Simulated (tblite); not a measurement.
# GFN2-xTB run of Be4O4 ((BeO)4 ring)

What is the vertical singlet–triplet gap of Be4O4 ((BeO)4 ring) at GFN2-xTB? 

The results are computed with tblite 0.8.0.

13 further runs of the same task are left out: 13 set aside as unsound or not needed.

### 1 Starting point

The species is Be4O4 (8 atoms), meant as a singlet with charge 0. Geometry: a GFN2-xTB relaxation, a rough one for these elements and not checked as a minimum.

Bond lengths: Be1–O2 1.410 Å, O2–Be3 1.410 Å, Be3–O4 1.410 Å, O4–Be5 1.410 Å, Be5–O6 1.410 Å, O6–Be7 1.410 Å, Be1–O8 1.410 Å, Be7–O8 1.409 Å. Angles: Be1–O2–Be3 121.2°, O2–Be1–O8 148.8°, O2–Be3–O4 148.7°, Be3–O4–Be5 121.3°, O4–Be5–O6 148.7°, Be5–O6–Be7 121.2°, O6–Be7–O8 148.8°, Be1–O8–Be7 121.3°.

### 2 Energy and gradient at GFN2-xTB

The input, run.py:

```python
# GFN2-xTB energy and gradient
import json
import numpy as np
from tblite.interface import Calculator

symbols = ["Be", "O", "Be", "O", "Be", "O", "Be", "O"]
numbers = np.array([4, 8, 4, 8, 4, 8, 4, 8])
positions = np.array([  # bohr
    [1.906394, -1.817028, 1.959552],
    [-0.576820, -2.695411, 2.362063],
    [-2.644634, -1.630928, 1.062026],
    [-3.555236, 0.143411, -0.705095],
    [-1.905959, 1.814987, -1.963104],
    [0.577179, 2.695260, -2.360986],
    [2.643708, 1.633082, -1.058020],
    [3.555369, -0.143355, 0.703545],
])

xtb = Calculator("GFN2-xTB", numbers, positions, charge=0, uhf=0)
xtb.set("accuracy", 0.1)
xtb.add("spin-polarization", 1.0)
wfn = xtb.singlepoint()

print(f"Energy: {wfn.get('energy') * 27.211386:.8f} eV")
eps = np.atleast_2d(wfn.get("orbital-energies")) * 27.211386
occ = np.atleast_2d(wfn.get("orbital-occupations"))
filled = occ.sum(axis=0) if eps.shape[0] == 1 else occ[0]
homo = np.nonzero(filled > 0.5)[0].max()
print("  MO   occupation   energy/eV")
for i in range(max(0, homo - 4), min(eps.shape[1], homo + 5)):
    print(f"{i + 1:4d} {filled[i]:10.4f} {eps[0, i]:12.4f}")
mu = wfn.get("dipole") * 2.541746
print(f"Dipole moment: {np.linalg.norm(mu):.4f} D, components " + " ".join(f"{c:.4f}" for c in mu))
q = wfn.get("charges")
g = wfn.get("gradient")
print("atom     charge      dE/dx        dE/dy        dE/dz   (Eh/bohr)")
for i, s in enumerate(symbols):
    print(f"{s:<2}{i + 1:<3} {q[i]:9.4f} {g[i, 0]:12.7f} {g[i, 1]:12.7f} {g[i, 2]:12.7f}")
print(f"gradient norm {np.linalg.norm(g):.6f} Eh/bohr")
out = {k: np.asarray(wfn.get(k)).tolist() for k in ("energy", "gradient", "charges", "dipole", "orbital-energies", "orbital-occupations")}
out.update(symbols=symbols, positions=(positions * 0.529177210903).tolist())
json.dump(out, open("results.json", "w"))
```

The run is started by

```bash
python run.py
```

Output:

```text
------------------------------------------------------------
  cycle        total energy    energy error   density error
------------------------------------------------------------
      1     -17.82930843260  -1.7978897E+01   3.6985861E-01
      2     -17.68042715400   1.4888128E-01   3.2615888E-01
      3     -18.95882885737  -1.2784017E+00   1.7637415E-01
      4     -18.86487823054   9.3950627E-02   1.1614971E-01
      5     -19.33968940303  -4.7481117E-01   2.6573401E-02
      6     -19.31651418344   2.3175220E-02   2.9780605E-02
      7     -19.34126023382  -2.4746050E-02   1.6878157E-02
      8     -19.34987835930  -8.6181255E-03   5.8736238E-03
      9     -19.35115478741  -1.2764281E-03   1.6931827E-03
     10     -19.35122713473  -7.2347327E-05   9.0245195E-04
     11     -19.35123696721  -9.8324732E-06   6.5546406E-04
     12     -19.35124540330  -8.4360894E-06   2.8835519E-04
     13     -19.35124696709  -1.5637892E-06   1.2761277E-04
     14     -19.35124735646  -3.8937909E-07   2.5530343E-05
     15     -19.35124738308  -2.6620281E-08   5.0681399E-06
     16     -19.35124738268   4.0379433E-10   4.5930333E-06
     17     -19.35124738317  -4.8812154E-10   3.5554203E-07
------------------------------------------------------------

 total:                                   0.024 sec
Energy: -526.57426212 eV
  MO   occupation   energy/eV
  12     1.0000     -12.6224
  13     1.0000     -12.2764
  14     1.0000     -12.2746
  15     1.0000     -11.6366
  16     1.0000     -11.3464
  17     0.0000      -6.2176
  18     0.0000      -5.2987
  19     0.0000      -5.2959
  20     0.0000      -4.4359
Dipole moment: 0.0037 D, components -0.0024 -0.0002 0.0029
atom     charge      dE/dx        dE/dy        dE/dz   (Eh/bohr)
Be1      0.6694    0.0001188   -0.0000077   -0.0000207
O 2     -0.6694   -0.0000734   -0.0001427    0.0001086
Be3      0.6694   -0.0000500   -0.0000649    0.0001291
O 4     -0.6695   -0.0000870    0.0001107   -0.0001427
Be5      0.6694   -0.0001181   -0.0000302   -0.0000325
O 6     -0.6695    0.0001546    0.0000453   -0.0000149
Be7      0.6695    0.0001027   -0.0001982    0.0002515
O 8     -0.6694   -0.0000477    0.0002876   -0.0002785
gradient norm 0.000658 Eh/bohr
```

Run time: 0.42 s. Hardware: 1 thread of Intel Xeon at 2.50GHz (Skylake/Cascade Lake), shared host.

### 3 The triplet

The input, script.py:

```python
import json
import numpy as np
from ase import Atoms
from tblite.ase import TBLite
from ase.units import kJ, mol as mol_
from ase.units import Debye

mol = Atoms(
    symbols=["Be", "O", "Be", "O", "Be", "O", "Be", "O"],
    positions=[
        [1.008820, -0.961530, 1.036950],
        [-0.305240, -1.426350, 1.249950],
        [-1.399480, -0.863050, 0.562000],
        [-1.881350, 0.075890, -0.373120],
        [-1.008590, 0.960450, -1.038830],
        [0.305430, 1.426270, -1.249380],
        [1.398990, 0.864190, -0.559880],
        [1.881420, -0.075860, 0.372300],
    ],
)
start = mol.get_positions()

mol.calc = TBLite(
    method="GFN2-xTB",
    charge=0,
    multiplicity=3,
    accuracy=0.1,
    spin_polarization=1.0,
    verbosity=0,
)
print(f"Energy: {mol.get_potential_energy() / (kJ / mol_):.6f} kJ/mol")
print(f"Dipole: {np.linalg.norm(mol.get_dipole_moment()) / Debye:.4f} D")
for a, q in zip(mol, mol.get_charges()):
    print(f"{a.symbol}{a.index + 1} {q:+.4f}")
print("Forces (eV/angstrom):")
for a, F in zip(mol, mol.get_forces()):
    print(f"{a.symbol:<2} {F[0]:11.6f} {F[1]:11.6f} {F[2]:11.6f}")
json.dump(dict(energy=mol.get_potential_energy(), forces=mol.get_forces().tolist(), dipole=mol.get_dipole_moment().tolist(), charges=mol.get_charges().tolist(),
               symbols=mol.get_chemical_symbols(), start=start.tolist(), final=mol.positions.tolist()), open("results.json", "w"))
```

The run is started by

```bash
python script.py
```

Output:

```text
Energy: -50290.531118 kJ/mol
Dipole: 0.0262 D
Be1 +0.6147
O2 -0.6145
Be3 +0.6144
O4 -0.6146
Be5 +0.6146
O6 -0.6148
Be7 +0.6151
O8 -0.6150
Forces (eV/angstrom):
Be    0.776631   -0.749221    0.800165
O     0.007153   -0.003209    0.004252
Be   -1.088372   -0.665434    0.437566
O    -0.007975   -0.000826   -0.000225
Be   -0.777531    0.742268   -0.808906
O     0.005054    0.006241   -0.004743
Be    1.070012    0.676538   -0.436475
O     0.015029   -0.006357    0.008366
```

Run time: 0.44 s. Hardware: 1 thread of Intel Xeon at 2.50GHz (Skylake/Cascade Lake), shared host.

### 4 Summary of results

Level: GFN2-xTB.

```
                                        quantity         value
                           singlet: total energy  -19.35125 Eh
                          singlet: dipole moment        0.00 D
                            singlet: HOMO energy     -11.35 eV
                            singlet: LUMO energy      -6.22 eV
                          singlet: HOMO–LUMO gap       5.13 eV
               singlet: largest force on an atom    0.021 eV/Å
                           triplet: total energy  -19.15465 Eh
                          triplet: dipole moment        0.03 D
               triplet: largest force on an atom    1.349 eV/Å
vertical energy of the triplet above the singlet      5.350 eV
```

**Reading.** At this shape the triplet lies 5.35 eV (516 kJ/mol) above the singlet. Mulliken charges (singlet) run from -0.67 on O6 to +0.67 on Be7.
